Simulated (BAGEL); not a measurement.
**doublet CH2AlNO−: levels of theory compared**

Wanted: a comparison of 3 runs (UHF/STO-3G, ROHF/6-31G*, ROHF/6-311+G**) of doublet CH2AlNO−. 

The calculation is run with BAGEL 1.2.2.

35 further runs of the same task are left out: 5 that didn't finish, 30 set aside as unsound or not needed.

## Step 1: The structure to begin with

The species is CH2AlNO− (6 atoms), meant as a doublet with charge -1. SMILES of the parent species: `O=C=[N][AlH2]`. The coordinates come from a PBE0-D4/def2-TZVP relaxation. That shape belongs to the parent species and isn't relaxed for this state.

Bond lengths: O1–C2 1.166 Å, C2–N3 1.196 Å, N3–Al4 1.770 Å, Al4–H5 1.575 Å, Al4–H6 1.575 Å. Angles: O1–C2–N3 180.0°, C2–N3–Al4 179.7°, N3–Al4–H5 117.5°, N3–Al4–H6 117.5°, H5–Al4–H6 125.0°.

## Step 2: The energy at UHF/STO-3G (density fitting with qzvpp-jkfit) (run 1)

The input, input.json:

```json
{ "bagel": [

{
  "title": "molecule",
  "basis": "sto-3g",
  "df_basis": "qzvpp-jkfit",
  "angstrom": true,
  "geometry": [
    { "atom": "O", "xyz": [    1.702300,   -2.146700,    0.966300 ] },
    { "atom": "C", "xyz": [    1.019700,   -1.287700,    0.572500 ] },
    { "atom": "N", "xyz": [    0.319600,   -0.406900,    0.168300 ] },
    { "atom": "Al", "xyz": [   -0.716100,    0.900800,   -0.422500 ] },
    { "atom": "H", "xyz": [   -1.263800,    0.785800,   -1.894800 ] },
    { "atom": "H", "xyz": [   -1.019700,    2.090500,    0.564100 ] }
  ]
},
{
  "title": "uhf",
  "charge": -1,
  "nopen": 1
},
{
  "title": "print",
  "file": "orbitals.molden",
  "orbitals": true
}

]}
```

Command:

```console
BAGEL_NUM_THREADS=1 BAGEL input.json > input.out
```

The log of the run:

```text
* using 1 threads per process

  ===============================================================
  ===============================================================

  *** Geometry ***

  { "atom" : "O", "xyz" : [      3.216881,     -4.056675,      1.826042 ] },
  { "atom" : "C", "xyz" : [      1.926954,     -2.433400,      1.081868 ] },
  { "atom" : "N", "xyz" : [      0.603956,     -0.768930,      0.318041 ] },
  { "atom" : "Al", "xyz" : [     -1.353233,      1.702265,     -0.798409 ] },
  { "atom" : "H", "xyz" : [     -2.388236,      1.484947,     -3.580653 ] },
  { "atom" : "H", "xyz" : [     -1.926954,      3.950472,      1.065995 ] },

  Number of auxiliary basis functions:      393

  Since a DF basis is specified, we compute 2- and 3-index integrals:
    o Being stored without compression. Storage requirement is 0.002 GB

  Number of basis functions:       26
  Number of electrons      :       36

    * METHOD: MOLECULE                             0.10

  *** Open-shell HF ***

  === Nuclear Repulsion ===
   122.1804583699

      * DIIS with orbital gradients will be used.

  === UHF iteration (sto-3g) ===
      0       -404.79518377          0.03806010           0.02
      1       -404.88666519          0.01387176           0.02
      2       -404.90242535          0.00681857           0.02
      3       -404.90722838          0.00236693           0.02
      4       -404.91127583          0.00142287           0.02
      5       -404.91229716          0.00058009           0.02
      6       -404.91263569          0.00022233           0.02
      7       -404.91270002          0.00014068           0.02
      8       -404.91276770          0.00006257           0.02
      9       -404.91277680          0.00002041           0.02
     10       -404.91278378          0.00001327           0.02
     11       -404.91278802          0.00000917           0.02
     12       -404.91279201          0.00000825           0.02
     13       -404.91279506          0.00000416           0.02
     14       -404.91279526          0.00000219           0.02
     15       -404.91279527          0.00000175           0.02
     16       -404.91279535          0.00000099           0.02
     17       -404.91279534          0.00000040           0.02
     18       -404.91279534          0.00000032           0.02
     19       -404.91279535          0.00000022           0.02
     20       -404.91279535          0.00000013           0.02
     21       -404.91279535          0.00000009           0.02
     22       -404.91279535          0.00000005           0.02
     23       -404.91279535          0.00000002           0.02
     24       -404.91279535          0.00000001           0.02
     25       -404.91279535          0.00000001           0.02
    * SCF iteration converged.

    * S^2 (UHF) is 0.8540

    * Permanent dipole moment:
           (   -0.383720,     0.483941,    -0.219658) a.u.

    * METHOD: UHF                                  0.55

    * METHOD: PRINT                                0.00

  ===============================================================
```

It took 0.78 s on 1 thread of Arm Neoverse V1, shared host.

## Step 3: A single-point energy at ROHF/6-31G(d) (density fitting with qzvpp-jkfit, spherical functions) (run 2)

Edit input.json of step 2 so:

```diff
@@ -4,3 +4,3 @@
   "title": "molecule",
-  "basis": "sto-3g",
+  "basis": "6-31gs.json",
   "df_basis": "qzvpp-jkfit",
@@ -17,3 +17,3 @@
 {
-  "title": "uhf",
+  "title": "rohf",
   "charge": -1,
```

The basis set 6-31G* is read from a file made from the Basis Set Exchange's data (not shown).

Command:

```console
BAGEL_NUM_THREADS=1 BAGEL input.json > input.out
```

The log of the run:

```text
* using 1 threads per process

  ===============================================================
  ===============================================================

  *** Geometry ***

  { "atom" : "O", "xyz" : [      3.216881,     -4.056675,      1.826042 ] },
  { "atom" : "C", "xyz" : [      1.926954,     -2.433400,      1.081868 ] },
  { "atom" : "N", "xyz" : [      0.603956,     -0.768930,      0.318041 ] },
  { "atom" : "Al", "xyz" : [     -1.353233,      1.702265,     -0.798409 ] },
  { "atom" : "H", "xyz" : [     -2.388236,      1.484947,     -3.580653 ] },
  { "atom" : "H", "xyz" : [     -1.926954,      3.950472,      1.065995 ] },

  Number of auxiliary basis functions:      393

  Since a DF basis is specified, we compute 2- and 3-index integrals:
    o Being stored without compression. Storage requirement is 0.013 GB

  Number of basis functions:       64
  Number of electrons      :       36

    * METHOD: MOLECULE                             0.14

  *** Open-shell HF ***

  === Nuclear Repulsion ===
   122.1804583699

      * DIIS with orbital gradients will be used.

  === ROHF iteration (6-31gs.json) ===
      0       -410.03609961          0.05102254           0.05
      1       -410.19500939          0.03400268           0.05
      2       -410.23921737          0.02261162           0.05
      3       -410.26962857          0.00161334           0.05
      4       -410.27035241          0.00098255           0.05
      5       -410.27056250          0.00034256           0.05
      6       -410.27060521          0.00013735           0.05
      7       -410.27061447          0.00007489           0.05
      8       -410.27061732          0.00002618           0.05
      9       -410.27061768          0.00001178           0.05
     10       -410.27061766          0.00000539           0.05
     11       -410.27061766          0.00000183           0.05
     12       -410.27061766          0.00000105           0.05
     13       -410.27061766          0.00000030           0.05
     14       -410.27061766          0.00000009           0.05
     15       -410.27061767          0.00000004           0.05
     16       -410.27061767          0.00000002           0.05
     17       -410.27061767          0.00000001           0.05
    * SCF iteration converged.

    * S^2 (ROHF) is 0.7500

    * Permanent dipole moment:
           (   -1.001513,     1.263112,    -0.573734) a.u.

    * METHOD: ROHF                                 1.07

    * METHOD: PRINT                                0.01

  ===============================================================
```

Wall time 1.4 s (1 thread of Arm Neoverse V1, shared host).

## Step 4: The energy at ROHF/6-311+G(d,p) (density fitting with qzvpp-jkfit) (run 3)

The input, calc.json:

```json
{ "bagel" : [

{
  "title" : "molecule",
  "basis" : "6-311+gss.json",
  "df_basis" : "qzvpp-jkfit",
  "angstrom" : true,
  "geometry" : [
    { "atom" : "O", "xyz" : [       1.702300,      -2.146700,       0.966300 ] },
    { "atom" : "C", "xyz" : [       1.019700,      -1.287700,       0.572500 ] },
    { "atom" : "N", "xyz" : [       0.319600,      -0.406900,       0.168300 ] },
    { "atom" : "Al", "xyz" : [      -0.716100,       0.900800,      -0.422500 ] },
    { "atom" : "H", "xyz" : [      -1.263800,       0.785800,      -1.894800 ] },
    { "atom" : "H", "xyz" : [      -1.019700,       2.090500,       0.564100 ] }
  ]
},

{
  "title" : "rohf",
  "charge" : -1,
  "nopen" : 1
},

{
  "title" : "print",
  "file" : "orbitals.molden",
  "orbitals" : true
}

]}
```

The basis set 6-311+G** is read from a file made from the Basis Set Exchange's data (not shown).

Command:

```console
BAGEL_NUM_THREADS=1 BAGEL calc.json > calc.out
```

The log of the run:

```text
* using 1 threads per process

  ===============================================================
  ===============================================================

  *** Geometry ***

  { "atom" : "O", "xyz" : [      3.216881,     -4.056675,      1.826042 ] },
  { "atom" : "C", "xyz" : [      1.926954,     -2.433400,      1.081868 ] },
  { "atom" : "N", "xyz" : [      0.603956,     -0.768930,      0.318041 ] },
  { "atom" : "Al", "xyz" : [     -1.353233,      1.702265,     -0.798409 ] },
  { "atom" : "H", "xyz" : [     -2.388236,      1.484947,     -3.580653 ] },
  { "atom" : "H", "xyz" : [     -1.926954,      3.950472,      1.065995 ] },

  Number of auxiliary basis functions:      393

  Since a DF basis is specified, we compute 2- and 3-index integrals:
    o Being stored without compression. Storage requirement is 0.037 GB

  Number of basis functions:      108
  Number of electrons      :       36

    * METHOD: MOLECULE                             0.17

  *** Open-shell HF ***

  === Nuclear Repulsion ===
   122.1804583699

      * DIIS with orbital gradients will be used.

  === ROHF iteration (6-311+gss.json) ===
      0       -409.80965438          0.06128534           0.11
      1       -410.04156532          0.05741339           0.11
      2       -410.23634043          0.03337011           0.11
      3       -410.34467296          0.00370697           0.11
      4       -410.35120300          0.00251966           0.11
      5       -410.35304923          0.00080065           0.11
      6       -410.35344789          0.00035332           0.11
      7       -410.35348388          0.00017023           0.11
      8       -410.35349691          0.00005903           0.11
      9       -410.35349820          0.00002742           0.11
     10       -410.35349894          0.00001083           0.11
     11       -410.35349887          0.00000389           0.11
     12       -410.35349892          0.00000220           0.11
     13       -410.35349892          0.00000092           0.11
     14       -410.35349893          0.00000057           0.11
     15       -410.35349893          0.00000029           0.11
     16       -410.35349893          0.00000012           0.11
     17       -410.35349893          0.00000006           0.11
     18       -410.35349893          0.00000003           0.11
     19       -410.35349893          0.00000001           0.11
     20       -410.35349894          0.00000000           0.11
    * SCF iteration converged.

    * S^2 (ROHF) is 0.7500

    * Permanent dipole moment:
           (   -1.256656,     1.585089,    -0.719910) a.u.

    * METHOD: ROHF                                 2.44

    * METHOD: PRINT                                0.03

  ===============================================================
```

Wall time 2.8 s (1 thread of Arm Neoverse V1, shared host); peak memory 0.12 GiB.

## Step 5: All runs side by side

```
run                                                                level  energy (Eh)   ⟨S²⟩  wall time
  1                        UHF/STO-3G (density fitting with qzvpp-jkfit)  -404.912795  0.854     0.78 s
  2  ROHF/6-31G* (density fitting with qzvpp-jkfit, spherical functions)  -410.270618  0.750      1.4 s
  3                    ROHF/6-311+G** (density fitting with qzvpp-jkfit)  -410.353499  0.750      2.8 s
```

## Step 6: Outcome

| quantity | value |
| --- | --- |
| run 3: total energy | -410.35350 Eh |
| run 3: ⟨S²⟩ | 0.750 |

In run 1 the basis is minimal, so the values are rough. Spin contamination of the reference: run 1 ⟨S²⟩ = 0.85. All runs together took 4.9 s, the longest 2.8 s.
